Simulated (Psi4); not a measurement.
# InHCl2O (SMILES [OH][In]([Cl])[Cl]): HF/3-21G

Aim: the vertical ionisation energy of InHCl2O at HF/3-21G, from 2 runs. 

The calculation is run with Psi4 1.11.

4 further runs of the same task are left out: 3 that didn't finish, 1 set aside as unsound or not needed. Runs told in other sessions of the task aren't counted.

### Step 1. The molecule

The species is InHCl2O (5 atoms), meant as a singlet with charge 0. SMILES: `[OH][In]([Cl])[Cl]`. The shape is that of a PBE0-D4/def2-TZVP optimisation.

Bond lengths: O1–In2 1.961 Å, In2–Cl3 2.307 Å, In2–Cl4 2.290 Å, O1–H5 0.962 Å. Angles: O1–In2–Cl3 119.6°, O1–In2–Cl4 119.8°, Cl3–In2–Cl4 120.6°, In2–O1–H5 111.7°.

### Step 2. A single-point energy at HF/3-21G

The input, input.dat:

```
memory 2200 mb

molecule {
  O     -0.347800     1.510200    -0.137200
  In    -0.087900    -0.432900    -0.100800
  Cl     1.722600    -1.320600     1.019900
  Cl    -1.580600    -1.801600    -1.170600
  H      0.343600     1.971200     0.347200
  symmetry c1
}

set basis 3-21G
set reference rhf
set puream true
set e_convergence 1e-09
set d_convergence 1e-08
set scf_type pk

e_tot, wfn = energy('hf', return_wfn=True)
oeprop(wfn, 'MAYER_INDICES', 'DIPOLE', 'WIBERG_LOWDIN_INDICES', title='HF')
print_variables()
```

On the command line:

```bash
$ psi4 -i input.dat -o output.dat -n 1
```

output.dat:

```text
Psi4 1.11 release

   => Loading Basis Set <=

    Name: 3-21G
    Role: ORBITAL
    Keyword: BASIS

         ---------------------------------------------------------
                                   SCF
                              RHF Reference
                        1 Threads,   2098 MiB Core
         ---------------------------------------------------------

  ==> Geometry <==

    Molecular point group: c1
    Full point group: C1

    Geometry (in Angstrom), charge = 0, multiplicity = 1:

       Center              X                  Y                   Z               Mass
    ------------   -----------------  -----------------  -----------------  -----------------
         O           -0.296516831404     2.168031212241    -0.044570679724    15.994914619570
         IN          -0.036616831404     0.224931212241    -0.008170679724   114.903878776000
         CL           1.773883168596    -0.662768787759     1.112529320276    34.968852682000
         CL          -1.529316831404    -1.143768787759    -1.077970679724    34.968852682000
         H            0.394883168596     2.629031212241     0.439829320276     1.007825032230

  Running in c1 symmetry.

  Rotational constants: A =      0.11450  B =      0.06031  C =      0.03950 [cm^-1]
  Rotational constants: A =   3432.72397  B =   1807.93968  C =   1184.23135 [MHz]
  Nuclear repulsion =  585.989151094743306

  Charge       = 0
  Multiplicity = 1
  Electrons    = 92
  Nalpha       = 46
  Nbeta        = 46

  ==> Algorithm <==

  SCF Algorithm Type is PK.
  DIIS enabled.
  MOM disabled.
  Fractional occupation disabled.
  Guess Type is SAD.
  Energy threshold   = 1.00e-09
  Density threshold  = 1.00e-08
  Integral threshold = 1.00e-12

  ==> Primary Basis <==

  Basis Set: 3-21G
    Blend: 3-21G
    Number of shells: 34
    Number of basis functions: 68
    Number of Cartesian functions: 70
    Spherical Harmonics?: true
    Max angular momentum: 2

  ==> Integral Setup <==

  Using in-core PK algorithm.
   Calculation information:
      Number of atoms:                   5
      Number of AO shells:              34
      Number of primitives:             75
      Number of atomic orbitals:        70
      Number of basis functions:        68

      Integral cutoff                 1.00e-12
      Number of threads:                 1

  Performing in-core PK
  Using 5506062 doubles for integral storage.
  We computed 123416 shell quartets total.
  Whereas there are 177310 unique shell quartets.

  ==> DiskJK: Disk-Based J/K Matrices <==

    J tasked:                  Yes
    K tasked:                  Yes
    wK tasked:                  No
    Memory [MiB]:             1573
    Schwarz Cutoff:          1E-12

  Minimum eigenvalue in the overlap matrix is 5.8484344192E-02.
  Reciprocal condition number of the overlap matrix is 1.7612851740E-02.
    Using symmetric orthogonalization.

  ==> Pre-Iterations <==

  SCF Guess: Superposition of Atomic Densities via on-the-fly atomic UHF (no occupation information).

   -------------------------
    Irrep   Nso     Nmo
   -------------------------
     A         68      68
   -------------------------
    Total      68      68
   -------------------------

  ==> Iterations <==

                        Total Energy        Delta E     RMS |[F,P]|

   @RHF iter SAD: -6700.73047286135534   -6.70073e+03   0.00000e+00
   @RHF iter   1: -6704.28197881168398   -3.55151e+00   8.75986e-03 DIIS/ADIIS
   @RHF iter   2: -6704.49649112381940   -2.14512e-01   2.04141e-03 DIIS/ADIIS
   @RHF iter   3: -6704.50571673337436   -9.22561e-03   7.73082e-04 DIIS/ADIIS
   @RHF iter   4: -6704.50693950129971   -1.22277e-03   1.88915e-04 DIIS/ADIIS
   @RHF iter   5: -6704.50703830402745   -9.88027e-05   5.99314e-05 DIIS
   @RHF iter   6: -6704.50705268109141   -1.43771e-05   1.10774e-05 DIIS
   @RHF iter   7: -6704.50705365541853   -9.74327e-07   1.85799e-06 DIIS
   @RHF iter   8: -6704.50705368394756   -2.85290e-08   3.52160e-07 DIIS
   @RHF iter   9: -6704.50705368538183   -1.43427e-09   8.34777e-08 DIIS
   @RHF iter  10: -6704.50705368546369   -8.18545e-11   2.57718e-08 DIIS
   @RHF iter  11: -6704.50705368546278    9.09495e-13   9.00680e-09 DIIS
  Energy and wave function converged.

  ==> Post-Iterations <==

    Orbital Energies [Eh]
    ---------------------

    Doubly Occupied:

       1A   -991.801138     2A   -148.770082     3A   -138.202041
       4A   -138.201089     5A   -138.200564     6A   -104.108983
       7A   -104.105915     8A    -29.652761     9A    -25.195394
      10A    -25.191765    11A    -25.189696    12A    -20.451409
      13A    -17.596154    14A    -17.595273    15A    -17.593759
      16A    -17.591705    17A    -17.591527    18A    -10.501885
      19A    -10.499112    20A     -7.964861    21A     -7.962109
      22A     -7.961785    23A     -7.961666    24A     -7.958926
      25A     -7.958740    26A     -5.099900    27A     -3.571964
      28A     -3.571408    29A     -3.564987    30A     -1.324153
      31A     -1.216463    32A     -1.213138    33A     -1.201213
      34A     -1.194935    35A     -1.176941    36A     -1.081888
      37A     -1.069940    38A     -0.648948    39A     -0.568336
      40A     -0.512482    41A     -0.503535    42A     -0.492157
      43A     -0.477598    44A     -0.472368    45A     -0.467864
      46A     -0.462922

    Virtual:

      47A      0.020591    48A      0.037882    49A      0.127297
      50A      0.149651    51A      0.240513    52A      0.262276
      53A      0.319274    54A      0.368872    55A      0.398451
      56A      0.760831    57A      0.764400    58A      0.789187
      59A      0.847661    60A      0.858154    61A      0.860821
      62A      0.937321    63A      0.984517    64A      1.307661
      65A      1.799149    66A      1.930940    67A      2.045313
      68A      3.031093

    Final Occupation by Irrep:
              A
    DOCC [    46 ]
    NA   [    46 ]
    NB   [    46 ]

  @RHF Final Energy: -6704.50705368546278

   => Energetics <=

    Nuclear Repulsion Energy =            585.9891510947433062
    One-Electron Energy =              -10429.5894506321565132
    Two-Electron Energy =                3139.0932458519500869
    Total Energy =                      -6704.5070536854627790

Computation Completed

Properties will be evaluated at   0.000000,   0.000000,   0.000000 [a0]

Properties computed using the SCF density matrix

 Multipole Moments:

 ------------------------------------------------------------------------------------
     Multipole            Electronic (a.u.)      Nuclear  (a.u.)        Total (a.u.)
 ------------------------------------------------------------------------------------

 L = 1.  Multiply by 2.5417464519 to convert [e a0] to [Debye]
 Dipole X            :         -0.3280167            0.7297206            0.4017039
 Dipole Y            :          0.3036472            0.5362505            0.8398977
 Dipole Z            :         -0.1882435            0.5109772            0.3227337
 Magnitude           :                                                    0.9853686

 ------------------------------------------------------------------------------------

	total time  =          2 seconds =       0.03 minutes

Properties will be evaluated at   0.000000,   0.000000,   0.000000 [a0]

Properties computed using the HF density matrix

 Multipole Moments:

 ------------------------------------------------------------------------------------
     Multipole            Electronic (a.u.)      Nuclear  (a.u.)        Total (a.u.)
 ------------------------------------------------------------------------------------

 L = 1.  Multiply by 2.5417464519 to convert [e a0] to [Debye]
 Dipole X            :         -0.3280167            0.7297206            0.4017039
 Dipole Y            :          0.3036472            0.5362505            0.8398977
 Dipole Z            :         -0.1882435            0.5109772            0.3227337
 Magnitude           :                                                    0.9853686

 ------------------------------------------------------------------------------------

  Mayer Bond Indices:

  Irrep: 1 Size: 5 x 5

                 1                   2                   3                   4                   5

    1     0.00000000000000     0.91832947351472     0.01910628940874     0.01505217738198     0.79424475665162
    2     0.91832947351472     0.00000000000000     0.71754947441713     0.74971528486485     0.02101580933845
    3     0.01910628940874     0.71754947441713     0.00000000000000     0.01412874193237    -0.00146008641704
    4     0.01505217738198     0.74971528486485     0.01412874193237     0.00000000000000     0.00050235385086
    5     0.79424475665162     0.02101580933845    -0.00146008641704     0.00050235385086     0.00000000000000

  Atomic Valences:

 #  #
 Irrep: 1
      1:    1.746732696957062
      2:    2.406610042135153
      3:    0.749324419341199
      4:    0.779398558030068
      5:    0.814302833423894

  Wiberg Bond Indices using Orthogonal Lowdin Orbitals:

  Irrep: 1 Size: 5 x 5

                 1                   2                   3                   4                   5

    1     0.00000000000000     1.02119363371795     0.04624047097870     0.03049806857151     0.93161098523176
    2     1.02119363371795     0.00000000000000     1.00133436768313     1.03874694950408     0.02316792503943
    3     0.04624047097870     1.00133436768313     0.00000000000000     0.04319655142591     0.00086257258831
    4     0.03049806857151     1.03874694950408     0.04319655142591     0.00000000000000     0.00428089386200
    5     0.93161098523176     0.02316792503943     0.00086257258831     0.00428089386200     0.00000000000000

  Atomic Valences:

 #  #
 Irrep: 1
      1:    2.029543158499928
      2:    3.084442875944585
      3:    1.091633962676042
      4:    1.116722463363500
      5:    0.959922376721503

  Variable Map:
  ----------------------------------------------------------------------------
  "CURRENT ENERGY"           =>   -6704.507053685463
  "CURRENT REFERENCE ENERGY" =>   -6704.507053685463
  "DD SOLVATION ENERGY"      =>       0.000000000000
  "HF KINETIC ENERGY"        =>    6716.094785403694
  "HF POTENTIAL ENERGY"      =>  -13420.601839089157
  "HF TOTAL ENERGY"          =>   -6704.507053685463
  "HF VIRIAL RATIO"          =>       1.998274632493
  "NUCLEAR REPULSION ENERGY" =>     585.989151094743
  "ONE-ELECTRON ENERGY"      =>  -10429.589450632157
  "PCM POLARIZATION ENERGY"  =>       0.000000000000
  "PE ENERGY"                =>       0.000000000000
  "SCF ITERATION ENERGY"     =>   -6704.507053685463
  "SCF ITERATIONS"           =>      11.000000000000
  "SCF TOTAL ENERGY"         =>   -6704.507053685463
  "TWO-ELECTRON ENERGY"      =>    3139.093245851950

  Array Variable Map:
  ----------------------------------------------------------------------------
  "CURRENT DIPOLE"           =>       0.401703933576 ... 0.322733674732 1 by 3
  "HF DIPOLE"                =>       0.401703933576 ... 0.322733674732 1 by 3
  "SCF DIPOLE"               =>       0.401703933576 ... 0.322733674732 1 by 3
  "SCF TOTAL ENERGIES"       =>   -6700.730472861355 ... -6704.507053685463 1 by 12

    Psi4 run time: 0:00:02.23
```

It took 4.2 s on 1 thread of Intel Xeon Platinum 8175M at 2.50GHz (Skylake/Cascade Lake), shared host; peak memory 0.22 GiB.

(Part 1 of 2 ends here.)
